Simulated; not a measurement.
# N on a two-dimensional sheet of Ge of the honeycomb type: an adsorbate along a line and in height

How does the energy of N on a two-dimensional sheet of Ge of the honeycomb type (2 atoms of substrate and one adsorbate in a 1 × 1 cell) change over two coordinates at once? A grid of runs gives the map.

Method: DFT PBE+D3(BJ), scalar-relativistic, plane waves, PAW.

## Step 1: The system as given

The structure is monoclinic, space group Cm (No. 8). The conventional cell has a = 6.968 Å, b = 4.023 Å, c = 17.684 Å, α = 90.00°, β = 90.00°, γ = 90.00°. Around Ge (site symmetry m) lie 2 N at 2.17 Å and 3 Ge at 2.42 Å. Ge (site symmetry m) has 1 N at 1.89 Å in its first shell of neighbours. N (site symmetry m) has 3 Ge at 1.89 to 2.17 Å in its first shell of neighbours.

As a file:

```
Ge N
1.0
     4.02269    0.00000    0.00000
    -2.01134    3.48375    0.00000
     0.00000    0.00000   17.68426
Ge N
2 1
Direct
  0.33333 0.66667 0.26488
  0.66667 0.33333 0.22619
  0.83333 0.66667 0.31069
```


## Step 2: Setting up the map

Atoms count from 1 in the order of the input.

N is moved along a line over the surface and along the normal, above a rigid substrate.

First coordinate, position of N3 along the first surface vector, from above Ge1: 6 values from 0.00 to 3.35 Å, periodic. Second coordinate, height of N3 above the plane of Ge1: 8 values from 0.39 to 3.67 Å.

Nothing else is relaxed. Points are written as (first, second).

Of the runs on the grid, 8 are shown in the steps below; the others differ only in the two coordinates.

## Step 3: Grid point (2.01 Å, 0.39 Å)

A dipole layer in the vacuum cancels the field that periodic copies would set up if the slab's two faces differ.

File input.yaml:

```yaml
crystal:
  lattice:
    - [4.0226895311, 0.0, 0.0]
    - [-2.0113447656, 3.4837513255, 0.0]
    - [0.0, 0.0, 17.6842610258]
  atoms:
    - { symbol: Ge, position: [0.3333333333, 0.6666666667, 0.2648830516] }
    - { symbol: Ge, position: [0.6666666667, 0.3333333333, 0.2261898303] }
    - { symbol: "N", position: [0.8333333333, 0.6666666667, 0.2869365601], spin: 3.0 }
basis:
  ecutwfc: 420
kpoints:
  mp_grid: { grid: [9, 9, 1] }
hamiltonian:
  xc: pbe
  pseudopotentials: { kind: paw, paw: { folder: soft_1 } }
  dispersion: d3bj
scf:
  occupations: { method: gaussian, width: 0.1 }
output:
  forces: true
  eigenvalues: true
  populations: true
magnetization:
  spin_polarized: true
efield:
  axis: 3
  dipole_correction: true
  ramp_width: 0.04
```

Launch:

```bash
dft run input.yaml --threads 1 --pin off --max-ram 3072MiB --backend cpu --events-out ev --progress --plain --runs-dir out
```

Standard output, shortened:

```text
Warning: RAYON_NUM_THREADS=1 ignored (pool sized by the plan → 1); use --threads N
[...]
Pseudopotentials: kind: paw
Pseudopotential: Ge, paw, valence charge 14, recommended cutoff 420 eV (normal), <dir>
Pseudopotential: N, paw, valence charge 5, recommended cutoff 420 eV (normal), <dir>
Functional definition: PBE
[...]
Crystal: 3 atoms, lattice volume = 247.828 Å³
Basis set: ecut = 420 eV, 4895 PW (Γ), exchange–correlation on 54×54×240 points (8 copies of the dense FFT grid, shifted against one another)
Bands: 22, of which v1, the nominal top of the filled ones, is band 17 counted from 1 (16 counted from 0)
Symmetry: 2 space group operations
k-points: 25 of 81 (time reversal used)
[...]
Starting moments: Σ|m| = 3 μB on 1 of 3 sites
[...]
SCF iter   1: F=—  HF=-8969.605026 eV  |F-HF|=—  |Δ(HF+E_count)|=         —  Δρ=6.05e-2 (↑1.54e-2 ↓6.05e-2)  dr2=1.00e1  dr2_m=2.80e0  M=0.728 μB ∫|m|=0.957 μB  β_m=0.30  ethr=3.10e-3  p=-0.000 e·Å  D=-5.24e-7 V/Å  ΔV_dip=0.00 eV  dr2_dipole=1.12e-1  V_vac-E_F(+/−)=6.31/6.31 eV  ⟨swp⟩=7.8 [...]
spin=Collinear: Resta preconditioning applied to the charge; magnetization (m = ρ↑ − ρ↓) channel mixes plain (no charge-response kernel on spin).
[...]
spin=Collinear: LDOS preconditioning applied to the charge; magnetization (m = ρ↑ − ρ↓) channel mixes plain (no charge-response kernel on spin).
[...]
spin-set hold released at iteration 7 (site moments contracting): the magnetisation degrees of freedom join the quasi-Newton model from the next iteration; the mixer history was flushed
[...]
SCF iter  18: F=-8969.594774 eV  HF=-8969.594774 eV  |F-HF|=7.09e-11  |Δ(HF+E_count)|=   1.43e-9  Δρ=7.64e-8 (↑7.06e-8 ↓7.64e-8)  dr2=1.46e-11  dr2_m=1.10e-11  M=-0.000 μB ∫|m|=0.000 μB  ethr=1.10e-12  p=-0.030 e·Å  D=-2.22e-2 V/Å  ΔV_dip=0.39 eV  dr2_dipole=3.02e-12  [...]
WARN: the starting moments were not kept: the SCF closed with an absolute magnetisation of 6.5e-6 μB, where they sum to 3 μB in size (1 site). That is at most 0.1 of that sum. Measured as dr2_m measures the in/out step, that magnetisation stands 5.8e-12 eV from none, at or under the [...]
SCF converged after 18 iterations
Magnetization: -0.0000 μB (16.5000 up, 16.5000 down)
Absolute magnetization: 0.0000 μB (∫|ρ↑−ρ↓|, with the PAW one-centre terms)
Spin contamination: 0.0000 ħ² per cell (⟨S²⟩ above its minimum at these occupations)
Per-site moments (μB) at R_I (Å): [(-6.383350119624876e-7, 0.8451326502567388), (-8.711193563209506e-9, 0.6525509251107938), (7.641536034307966e-7, 0.6525509251107938)]
Free energy (F): -8969.594774 eV
[...]
E sigma→0 (E₀):  -8969.591435 eV
Entropy (-TS):   -0.006679 eV (-2.226 meV/atom)
Fermi energy:    -1.804988 eV
Dipole field:    D = -0.022163 V/Å  (p = -0.030354 e·Å, saw-weighted, corrected)
Work function:   Φ+ = 4.7051 eV   Φ− = 4.3131 eV
Levels:          The Fermi level and band energies are counted from a zero that moves with the ramp; work functions are not
[...]
--- Forces (eV/Å), atoms counted from 1 ---
  atom   1  Ge    -0.00000000     0.96912356     0.77836868
  atom   2  Ge     0.00000000    -8.34728230    -7.84376276
  atom   3  N     -0.00000000     7.37816126     7.06539745
[...]
--- Band table (eV; the first three rows and the last of 50) ---
[... band rows left out ...]
[...]
--- Löwdin populations: 3 sites ---
  site symbol       q [e]    m [muB]
     0     Ge     13.5802    -0.0000
     1     Ge     13.5478    -0.0000
     2      N      5.6641     0.0000
  spilling = 0.006299 (of n_electrons = 33.000000)
```

It took 51 s on 1 thread of Arm Neoverse V1, shared host; peak memory 0.52 GiB.

Read from this run: work function 4.71 eV (top face), 4.31 eV (bottom face); dipole along +c -0.030 e·Å per cell.

## Step 4: Point (2.01 Å, 1.23 Å)

Edit input.yaml of step 3 so:

```diff
@@ -8,3 +8,3 @@
     - { symbol: Ge, position: [0.6666666667, 0.3333333333, 0.2261898303] }
-    - { symbol: "N", position: [0.8333333333, 0.6666666667, 0.2869365601], spin: 3.0 }
+    - { symbol: "N", position: [0.8333333333, 0.6666666667, 0.3344364244], spin: 3.0 }
 basis:
```

Launch:

```bash
dft run input.yaml --threads 1 --pin off --max-ram 3072MiB --backend cpu --events-out ev --progress --plain --runs-dir out
```

Standard output, shortened:

```text
Warning: RAYON_NUM_THREADS=1 ignored (pool sized by the plan → 1); use --threads N
[...]
[... 4 set-up lines as earlier in the session ...]
[...]
Crystal: 3 atoms, lattice volume = 247.828 Å³
Basis set: ecut = 420 eV, 4895 PW (Γ), exchange–correlation on 54×54×240 points (8 copies of the dense FFT grid, shifted against one another)
Bands: 22, of which v1, the nominal top of the filled ones, is band 17 counted from 1 (16 counted from 0)
[... 1 set-up line as earlier in the session ...]
k-points: 25 of 81 (time reversal used)
[...]
Starting moments: Σ|m| = 3 μB on 1 of 3 sites
[...]
Per-site moments (μB) at R_I (Å): [(0.011146556175659409, 0.972521373205743), (0.01917672815747922, 0.9235669449521848), (0.6311927190371625, 0.9235669449521848)]
Free energy (F): -8969.945206 eV
[...]
E sigma→0 (E₀):  -8969.942285 eV
Entropy (-TS):   -0.005843 eV (-1.948 meV/atom)
Fermi energy:    -2.790470 eV
Dipole field:    D = -0.120717 V/Å  (p = -0.165332 e·Å, saw-weighted, corrected)
Work function:   Φ+ = 6.6851 eV   Φ− = 4.5503 eV
Levels:          The Fermi level and band energies are counted from a zero that moves with the ramp; work functions are not
[...]
--- Forces (eV/Å), atoms counted from 1 ---
  atom   1  Ge    -0.00000000     0.47867214     2.03119476
  atom   2  Ge    -0.00000000     0.11272212     0.20863429
  atom   3  N      0.00000000    -0.59139523    -2.23983562
[...]
--- Band table (eV; the first three rows and the last of 50) ---
[... band rows left out ...]
[...]
--- Löwdin populations: 3 sites ---
  site symbol       q [e]    m [muB]
     0     Ge     13.6040    -0.0138
     1     Ge     13.8234     0.0491
     2      N      5.4248     0.8047
  spilling = 0.004478 (of n_electrons = 33.000000)
```

Run time: 44 s. Hardware: 1 thread of Arm Neoverse V1, shared host; peak memory 0.52 GiB.

From the log: work function 6.69 eV (top face), 4.55 eV (bottom face); dipole along +c -0.165 e·Å per cell.

## Step 5: Point (2.01 Å, 2.07 Å)

Edit input.yaml of step 4 so:

```diff
@@ -8,3 +8,3 @@
     - { symbol: Ge, position: [0.6666666667, 0.3333333333, 0.2261898303] }
-    - { symbol: "N", position: [0.8333333333, 0.6666666667, 0.3344364244], spin: 3.0 }
+    - { symbol: "N", position: [0.8333333333, 0.6666666667, 0.3819362888], spin: 3.0 }
 basis:
```

Launch:

```bash
dft run input.yaml --threads 1 --pin off --max-ram 3072MiB --backend cpu --events-out ev --progress --plain --runs-dir out
```

Standard output, shortened:

```text
[...]
SCF converged after 16 iterations
an eigenvalue changed by more than its tolerance at an iteration that met the thresholds in force, so the SCF went on 2 times, its first undamped step at iteration 15: the last check found none over its tolerance
Magnetization: 2.5200 μB (17.7600 up, 15.2400 down)
Absolute magnetization: 2.6667 μB (∫|ρ↑−ρ↓|, with the PAW one-centre terms)
Spin contamination: 0.1382 ħ² per cell (⟨S²⟩ above its minimum at these occupations)
Per-site moments (μB) at R_I (Å): [(5.8491001850267816e-5, 0.9987461980784342), (0.01968598444024886, 0.9987461980784342), (2.3040377263261864, 1.1905758887242786)]
Free energy (F): -8968.448901 eV
[...]
E sigma→0 (E₀):  -8968.444954 eV
Entropy (-TS):   -0.007894 eV (-2.631 meV/atom)
Fermi energy:    -2.571922 eV
Dipole field:    D = -0.091002 V/Å  (p = -0.124635 e·Å, saw-weighted, corrected)
Work function:   Φ+ = 6.2020 eV   Φ− = 4.5927 eV
Levels:          The Fermi level and band energies are counted from a zero that moves with the ramp; work functions are not
[...]
--- Forces (eV/Å), atoms counted from 1 ---
  atom   1  Ge     0.00000000    -0.10499290     0.62434081
  atom   2  Ge    -0.00000000     0.12708350    -0.05210570
  atom   3  N      0.00000000    -0.02209310    -0.57224126
[...]
--- Band table (eV; the first three rows and the last of 50) ---
  k-point 0 ↑: bands = ["-27.0322", "-27.0276", "-26.9836", "-26.9788", "-26.9764", "-26.8817", "-26.7846", "-26.7770", "-26.7497", "-26.7433", "-16.5288", "-13.6611", "-6.1753", "-4.7592", "-4.6760", "-4.2864", "-2.8887", "-2.7359", "-1.5681", "0.5323", "1.4961", "1.5293"]
[...]
--- Löwdin populations: 3 sites ---
  site symbol       q [e]    m [muB]
     0     Ge     13.8261    -0.0768
     1     Ge     13.9308     0.0416
     2      N      5.1511     2.5507
  spilling = 0.002789 (of n_electrons = 33.000000)
```

Run time: 48 s. Hardware: 1 thread of Arm Neoverse V1, shared host; peak memory 0.52 GiB.

This gives work function 6.20 eV (top face), 4.59 eV (bottom face); dipole along +c -0.125 e·Å per cell.

## Step 6: The run at (2.01 Å, 2.97 Å)

Edit input.yaml of step 5 so:

```diff
@@ -8,3 +8,3 @@
     - { symbol: Ge, position: [0.6666666667, 0.3333333333, 0.2261898303] }
-    - { symbol: "N", position: [0.8333333333, 0.6666666667, 0.3819362888], spin: 3.0 }
+    - { symbol: "N", position: [0.8333333333, 0.6666666667, 0.4328290006], spin: 3.0 }
 basis:
```

Launch:

```bash
dft run input.yaml --threads 1 --pin off --max-ram 3072MiB --backend cpu --events-out ev --progress --plain --runs-dir out
```

Standard output, shortened:

```text
[...]
this state was not tested for a lower state beside it, because the mixer in use, unlike msr1, does not test its closes by its own steps (another_mixer; see scf.mixing.algorithm and scf.lower_state_search)
SCF converged after 15 iterations
Magnetization: 2.9622 μB (17.9811 up, 15.0189 down)
Absolute magnetization: 3.0158 μB (∫|ρ↑−ρ↓|, with the PAW one-centre terms)
Spin contamination: 0.0331 ħ² per cell (⟨S²⟩ above its minimum at these occupations)
Per-site moments (μB) at R_I (Å): [(-0.001823134663805703, 0.9987461980784342), (0.024959516595886605, 0.9987461980784342), (2.805578844471926, 1.479628229239595)]
Free energy (F): -8968.235764 eV
[...]
E sigma→0 (E₀):  -8968.235217 eV
Entropy (-TS):   -0.001094 eV (-0.365 meV/atom)
Fermi energy:    -2.131433 eV
Dipole field:    D = -0.048502 V/Å  (p = -0.066428 e·Å, saw-weighted, corrected)
Work function:   Φ+ = 5.3407 eV   Φ− = 4.4830 eV
Levels:          The Fermi level and band energies are counted from a zero that moves with the ramp; work functions are not
[...]
--- Forces (eV/Å), atoms counted from 1 ---
  atom   1  Ge     0.00000000    -0.00204732     0.13969261
  atom   2  Ge     0.00000000    -0.00681316     0.01849427
  atom   3  N     -0.00000000     0.00885285    -0.15819488
[...]
--- Band table (eV; the first three rows and the last of 50) ---
  k-point 0 ↑: bands = ["-26.6326", "-26.6321", "-26.5829", "-26.5828", "-26.5809", "-26.5100", "-26.3945", "-26.3942", "-26.3584", "-26.3581", "-16.7452", "-13.4218", "-5.8908", "-4.9014", "-4.8886", "-4.8772", "-2.5620", "-2.5568", "-1.4744", "0.5421", "1.7950", "1.7963"]
[...]
--- Löwdin populations: 3 sites ---
  site symbol       q [e]    m [muB]
     0     Ge     13.9267    -0.0431
     1     Ge     13.9552     0.0762
     2      N      5.0399     2.9277
  spilling = 0.002368 (of n_electrons = 33.000000)
```

It took 46 s on 1 thread of Arm Neoverse V1, shared host; peak memory 0.51 GiB.

From the log: work function 5.34 eV (top face), 4.48 eV (bottom face); dipole along +c -0.066 e·Å per cell.

## Step 7: The run at (2.01 Å, 0.81 Å)

Edit input.yaml of step 6 so:

```diff
@@ -8,3 +8,3 @@
     - { symbol: Ge, position: [0.6666666667, 0.3333333333, 0.2261898303] }
-    - { symbol: "N", position: [0.8333333333, 0.6666666667, 0.4328290006], spin: 3.0 }
+    - { symbol: "N", position: [0.8333333333, 0.6666666667, 0.3106864922], spin: 3.0 }
 basis:
```

Launch:

```bash
dft run input.yaml --threads 1 --pin off --max-ram 3072MiB --backend cpu --events-out ev --progress --plain --runs-dir out
```

Standard output, shortened:

```text
[...]
SCF converged after 23 iterations
Magnetization: 0.1499 μB (16.5750 up, 16.4250 down)
Absolute magnetization: 0.1537 μB (∫|ρ↑−ρ↓|, with the PAW one-centre terms)
Spin contamination: 0.0011 ħ² per cell (⟨S²⟩ above its minimum at these occupations)
Per-site moments (μB) at R_I (Å): [(0.00968099037891872, 0.8944316330864888), (0.009282336927677819, 0.7806303497555769), (0.05381669440358794, 0.7806303497555769)]
Free energy (F): -8970.694736 eV
[...]
E sigma→0 (E₀):  -8970.688091 eV
Entropy (-TS):   -0.013290 eV (-4.430 meV/atom)
Fermi energy:    -2.557825 eV
Dipole field:    D = -0.083618 V/Å  (p = -0.114521 e·Å, saw-weighted, corrected)
Work function:   Φ+ = 6.0951 eV   Φ− = 4.6164 eV
Levels:          The Fermi level and band energies are counted from a zero that moves with the ramp; work functions are not
[...]
--- Forces (eV/Å), atoms counted from 1 ---
  atom   1  Ge    -0.00000000     0.81408001     1.69746997
  atom   2  Ge     0.00000000    -0.89008052    -1.11794268
  atom   3  N     -0.00000000     0.07599993    -0.57952613
[...]
--- Band table (eV; the first three rows and the last of 50) ---
  k-point 0 ↑: bands = ["-27.3591", "-27.3094", "-27.2798", "-27.2559", "-27.2343", "-26.9246", "-26.9118", "-26.8402", "-26.8392", "-26.8157", "-17.8419", "-11.3787", "-6.9073", "-6.1469", "-4.5311", "-4.1028", "-2.6723", "-0.8646", "0.2305", "0.9940", "2.1107", "2.8598"]
[...]
--- Löwdin populations: 3 sites ---
  site symbol       q [e]    m [muB]
     0     Ge     13.5369     0.0201
     1     Ge     13.7029     0.0495
     2      N      5.5800     0.0776
  spilling = 0.005463 (of n_electrons = 33.000000)
```

It took 62 s on 1 thread of Arm Neoverse V1, shared host; peak memory 0.52 GiB.

From the log: work function 6.10 eV (top face), 4.62 eV (bottom face); dipole along +c -0.115 e·Å per cell.

## Step 8: The run at (2.01 Å, 1.65 Å)

Edit input.yaml of step 7 so:

```diff
@@ -8,3 +8,3 @@
     - { symbol: Ge, position: [0.6666666667, 0.3333333333, 0.2261898303] }
-    - { symbol: "N", position: [0.8333333333, 0.6666666667, 0.3106864922], spin: 3.0 }
+    - { symbol: "N", position: [0.8333333333, 0.6666666667, 0.3581863566], spin: 3.0 }
 basis:
```

Launch:

```bash
dft run input.yaml --threads 1 --pin off --max-ram 3072MiB --backend cpu --events-out ev --progress --plain --runs-dir out
```

Standard output, shortened:

```text
Warning: RAYON_NUM_THREADS=1 ignored (pool sized by the plan → 1); use --threads N
[...]
[... 4 set-up lines as earlier in the session ...]
[...]
Crystal: 3 atoms, lattice volume = 247.828 Å³
Basis set: ecut = 420 eV, 4895 PW (Γ), exchange–correlation on 54×54×240 points (8 copies of the dense FFT grid, shifted against one another)
Bands: 22, of which v1, the nominal top of the filled ones, is band 17 counted from 1 (16 counted from 0)
[... 1 set-up line as earlier in the session ...]
k-points: 25 of 81 (time reversal used)
[...]
Starting moments: Σ|m| = 3 μB on 1 of 3 sites
[...]
Per-site moments (μB) at R_I (Å): [(-0.022873684250394894, 0.9987461980784342), (-0.018428300319084507, 0.9987461980784342), (1.296238250679534, 1.0731350434702667)]
Free energy (F): -8969.019554 eV
[...]
E sigma→0 (E₀):  -8969.016003 eV
Entropy (-TS):   -0.007101 eV (-2.367 meV/atom)
Fermi energy:    -2.569412 eV
Dipole field:    D = -0.135914 V/Å  (p = -0.186145 e·Å, saw-weighted, corrected)
Work function:   Φ+ = 6.5911 eV   Φ− = 4.1876 eV
Levels:          The Fermi level and band energies are counted from a zero that moves with the ramp; work functions are not
[...]
--- Forces (eV/Å), atoms counted from 1 ---
  atom   1  Ge    -0.00000000     0.11811269     1.86972940
  atom   2  Ge    -0.00000000     0.28855027     0.17004936
  atom   3  N      0.00000000    -0.40667111    -2.03976615
[...]
--- Band table (eV; the first three rows and the last of 50) ---
[... band rows left out ...]
[...]
--- Löwdin populations: 3 sites ---
  site symbol       q [e]    m [muB]
     0     Ge     13.7036    -0.1030
     1     Ge     13.8948    -0.0803
     2      N      5.2860     1.5027
  spilling = 0.003504 (of n_electrons = 33.000000)
```

Run time: 51 s. Hardware: 1 thread of Arm Neoverse V1, shared host; peak memory 0.52 GiB.

Read from this run: work function 6.59 eV (top face), 4.19 eV (bottom face); dipole along +c -0.186 e·Å per cell.

(Continued in part 2 of 2.)
